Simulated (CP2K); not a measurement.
**CH3BClFO (SMILES OBC(F)Cl) at IPEA1-xTB**

What is the energy difference between two shapes of CH3BClFO at IPEA1-xTB? 

The calculation is run with CP2K 2026.2.

2 further runs of the same task are left out: 1 that didn't finish, 1 set aside as unsound or not needed.

### Step 1. Starting point

CH3BClFO has 8 atoms, charge 0, and is taken as a singlet. As SMILES, `OBC(F)Cl`. Geometry: relaxed at GFN2-xTB. This is one conformer, not always the lowest.

Bond lengths: O1–B2 1.312 Å, B2–C3 1.617 Å, C3–F4 1.377 Å, C3–Cl5 1.797 Å, O1–H6 0.963 Å, B2–H7 1.167 Å, C3–H8 1.095 Å. Angles: O1–B2–C3 120.6°, B2–C3–F4 111.1°, B2–C3–Cl5 108.3°, F4–C3–Cl5 107.5°, O1–B2–H7 119.2°, C3–B2–H7 120.2°, B2–O1–H6 117.9°, B2–C3–H8 116.9°, F4–C3–H8 106.3°, Cl5–C3–H8 106.3°.

### Step 2. Energy and gradient at IPEA1-xTB

Input file mol.inp:

```
&GLOBAL
 PROJECT mol
 RUN_TYPE ENERGY_FORCE
 PRINT_LEVEL MEDIUM
&END

&FORCE_EVAL
 METHOD Quickstep
 &DFT
  &QS
   METHOD XTB
   EPS_DEFAULT 1.0E-10
   &XTB
    GFN_TYPE TBLITE
    &TBLITE
     METHOD IPEA1
    &END
    CHECK_ATOMIC_CHARGES F
   &END
  &END
  &POISSON
   PERIODIC NONE
   POISSON_SOLVER ANALYTIC
  &END
  &SCF
   SCF_GUESS ATOMIC
   EPS_SCF 1.0E-06
   MAX_SCF 150
   ADDED_MOS 2
   &DIAGONALIZATION
    ALGORITHM STANDARD
   &END
   &MIXING
    METHOD DIRECT_P_MIXING
    ALPHA 0.4
   &END
   &SMEAR ON
    METHOD FERMI_DIRAC
    ELECTRONIC_TEMPERATURE [K] 300
   &END
  &END
  &PRINT
   &MOMENTS
    PERIODIC F
    REFERENCE COM
    MAX_MOMENT 1
   &END
   &MO ON
    ENERGIES T
    OCCUPATION_NUMBERS T
    NDIGITS 6
    &EACH
     QS_SCF 0
    &END
    ADD_LAST NUMERIC
   &END
   &HIRSHFELD OFF
   &END
  &END
 &END
 &SUBSYS
  &CELL
   ABC 10.9 10.2 11.2
   PERIODIC NONE
  &END
  &COORD
   O      4.784715     5.228610     7.192205
   B      5.934535     5.199380     6.560485
   C      6.010855     4.740190     5.011635
   F      4.810765     4.210730     4.591485
   Cl     6.340015     6.194260     4.007795
   H      3.997435     4.961740     6.706975
   H      6.902565     5.526320     7.124265
   H      6.779635     4.005740     4.749045
  &END
 &END
 &PRINT
  &FORCES ON
  &END
 &END
&END
```

Run with:

```console
$ OMP_NUM_THREADS=1 cp2k.psmp mol.inp > mol.out
```

Output:

```text
CP2K| version string:                                       CP2K version 2026.2
[...]
 GLOBAL| Method name                                                        CP2K
[...]
 GLOBAL| Run type                                                   ENERGY_FORCE
[...]
                             - Atoms:                                          8
[...]
                             - Spherical basis functions:                     35
[...]
 Number of electrons:                                                         30
[...]
  *** SCF run converged in    14 steps ***
[...]
  Fermi energy:                                                -0.29351835728283
[...]
 TB_DIPOLE| Moment [Debye]          0.01255616      -0.74979538       1.00055322
 TB_DIPOLE| Derivative [a.u.]       0.00000000       0.00000000       0.00000000
[...]
 ENERGY| Total FORCE_EVAL ( QS ) energy [hartree]            -20.251716210747905
 FORCES| Atomic forces [hartree/bohr]
 FORCES|   Atom     x               y               z               |f|
 FORCES|      1 -2.32886920E-03  8.81204411E-04  3.51705964E-03   4.30927622E-03
 FORCES|      2  5.48452407E-04 -1.28592340E-03 -9.70138581E-03   9.80159608E-03
 FORCES|      3 -6.67878012E-04  3.65868002E-03 -5.70567291E-03   6.81077851E-03
 FORCES|      4  5.46261979E-03  6.32249677E-03 -3.58115157E-03   9.09059002E-03
 FORCES|      5 -5.76301096E-03 -1.70017451E-02  9.34450174E-03   2.02383632E-02
 FORCES|      6 -7.83768668E-03 -1.37746896E-03 -4.15687609E-04   7.96866045E-03
 FORCES|      7  1.16233016E-02  5.12704953E-03  9.22147786E-03   1.56978799E-02
 FORCES|      8 -1.03692899E-03  3.67570673E-03 -2.67914134E-03   4.66517310E-03
 FORCES| Sum    -9.82287168E-17  4.33680869E-19 -3.25694333E-16
 FORCES| Total atomic force                                       3.40185048E-16
[...]
```

Wall time 0.28 s (1 thread of Arm Neoverse V1, shared host).

### Step 3. The distorted shape at the same level

Input file mol.inp:

```
&GLOBAL
  PROJECT mol
  RUN_TYPE ENERGY_FORCE
  PRINT_LEVEL MEDIUM
&END GLOBAL
&FORCE_EVAL
  METHOD QUICKSTEP
  &DFT
    CHARGE 0
    MULTIPLICITY 1
    &QS
      METHOD XTB
      EPS_DEFAULT 1.0E-10
      &XTB
        GFN_TYPE TBLITE
        &TBLITE
          METHOD IPEA1
        &END TBLITE
        CHECK_ATOMIC_CHARGES F
      &END XTB
    &END QS
    # cluster boundary conditions
    &POISSON
      PERIODIC NONE
      POISSON_SOLVER ANALYTIC
    &END POISSON
    &SCF
      SCF_GUESS ATOMIC
      EPS_SCF 1.0E-06
      MAX_SCF 150
      ADDED_MOS 2
      &DIAGONALIZATION
        ALGORITHM STANDARD
      &END DIAGONALIZATION
      &MIXING
        METHOD DIRECT_P_MIXING
        ALPHA 0.4
      &END MIXING
      &SMEAR ON
        METHOD FERMI_DIRAC
        ELECTRONIC_TEMPERATURE [K] 300
      &END SMEAR
    &END SCF
    &PRINT
      &MOMENTS
        PERIODIC F
        REFERENCE COM
        MAX_MOMENT 1
      &END MOMENTS
      &MO ON
        ENERGIES T
        OCCUPATION_NUMBERS T
        NDIGITS 6
        &EACH
          QS_SCF 0
        &END EACH
        ADD_LAST NUMERIC
      &END MO
      &HIRSHFELD OFF
      &END HIRSHFELD
    &END PRINT
  &END DFT
  # structure
  &SUBSYS
    # box in angstrom
    &CELL
      ABC [angstrom] 11 10.3 11.4
      PERIODIC NONE
    &END CELL
    &COORD
      O      4.917143     5.267994     7.381494
      B      5.975364     5.147301     6.717323
      C      6.042792     4.756210     5.106269
      F      4.670783     4.125099     4.608263
      Cl     6.298289     6.277825     4.018506
      H      4.013687     5.059580     6.803620
      H      6.986313     5.439708     7.370308
      H      6.849767     4.022175     4.860754
    &END COORD
  &END SUBSYS
  &PRINT
    &FORCES ON
    &END FORCES
  &END PRINT
&END FORCE_EVAL
```

Run with:

```console
$ OMP_NUM_THREADS=1 cp2k.psmp -i mol.inp > mol.out 2>&1
```

Output:

```text
CP2K| version string:                                       CP2K version 2026.2
[...]
 GLOBAL| Method name                                                        CP2K
[...]
 GLOBAL| Run type                                                   ENERGY_FORCE
[...]
                             - Atoms:                                          8
[...]
                             - Spherical basis functions:                     35
[...]
 Number of electrons:                                                         30
[...]
  *** SCF run converged in    14 steps ***
[...]
  Fermi energy:                                                -0.30505061434215
[...]
 TB_DIPOLE| Moment [Debye]          0.43809925      -0.25951342       1.56257640
 TB_DIPOLE| Derivative [a.u.]       0.00000000       0.00000000       0.00000000
[...]
 ENERGY| Total FORCE_EVAL ( QS ) energy [hartree]            -20.200156050437943
 FORCES| Atomic forces [hartree/bohr]
 FORCES|   Atom     x               y               z               |f|
 FORCES|      1 -1.43098408E-01 -1.72309128E-02 -2.44104891E-02   1.46184577E-01
 FORCES|      2  8.21058070E-02  8.41395048E-03 -3.53602657E-02   8.97914611E-02
 FORCES|      3 -3.47479793E-02  5.70641043E-04 -2.76823034E-02   4.44303681E-02
 FORCES|      4  7.83684784E-02  3.61905825E-02  2.70397825E-02   9.04573187E-02
 FORCES|      5 -1.00647234E-02 -5.21176829E-02  3.46081190E-02   6.33661852E-02
 FORCES|      6  6.62311994E-02  1.73435560E-02  5.31087821E-02   8.66482167E-02
 FORCES|      7 -1.25292118E-02 -9.29066023E-03 -1.97251412E-02   2.51471412E-02
 FORCES|      8 -2.62651625E-02  1.61205259E-02 -7.57848424E-03   3.17358400E-02
 FORCES| Sum    -4.85722573E-17  2.67147415E-16 -3.00107161E-16
 FORCES| Total atomic force                                       4.04711396E-16
[...]
```

It took 0.28 s on 1 thread of Arm Neoverse V1, shared host.

### Step 4. What came out

At IPEA1-xTB:

| quantity | value |
| --- | --- |
| first shape: total energy | -20.25172 Eh |
| first shape: dipole moment (from atomic charges alone) | 1.25 D |
| first shape: HOMO energy | -12.58 eV |
| first shape: LUMO energy | -7.09 eV |
| first shape: HOMO–LUMO gap | 5.49 eV |
| first shape: largest force on an atom | 1.041 eV/Å |
| distorted shape: total energy | -20.20016 Eh |
| distorted shape: dipole moment (from atomic charges alone) | 1.64 D |
| distorted shape: HOMO energy | -12.85 eV |
| distorted shape: LUMO energy | -7.40 eV |
| distorted shape: HOMO–LUMO gap | 5.44 eV |
| distorted shape: largest force on an atom | 7.517 eV/Å |
| energy change with the atoms displaced | 1.403 eV |

What this shows: With the atoms displaced the energy rises by 1.40 eV (32 kcal/mol). The first shape isn't relaxed at this level, so the change isn't measured from a minimum. The largest force (first shape) is 1.04 eV/Å: the shape isn't a stationary point for this species at this level. The dipole (first shape) comes from point charges on the atoms alone, without atomic dipoles, so it is partial. The dipole (distorted shape) comes from point charges on the atoms alone, without atomic dipoles, so it is partial.
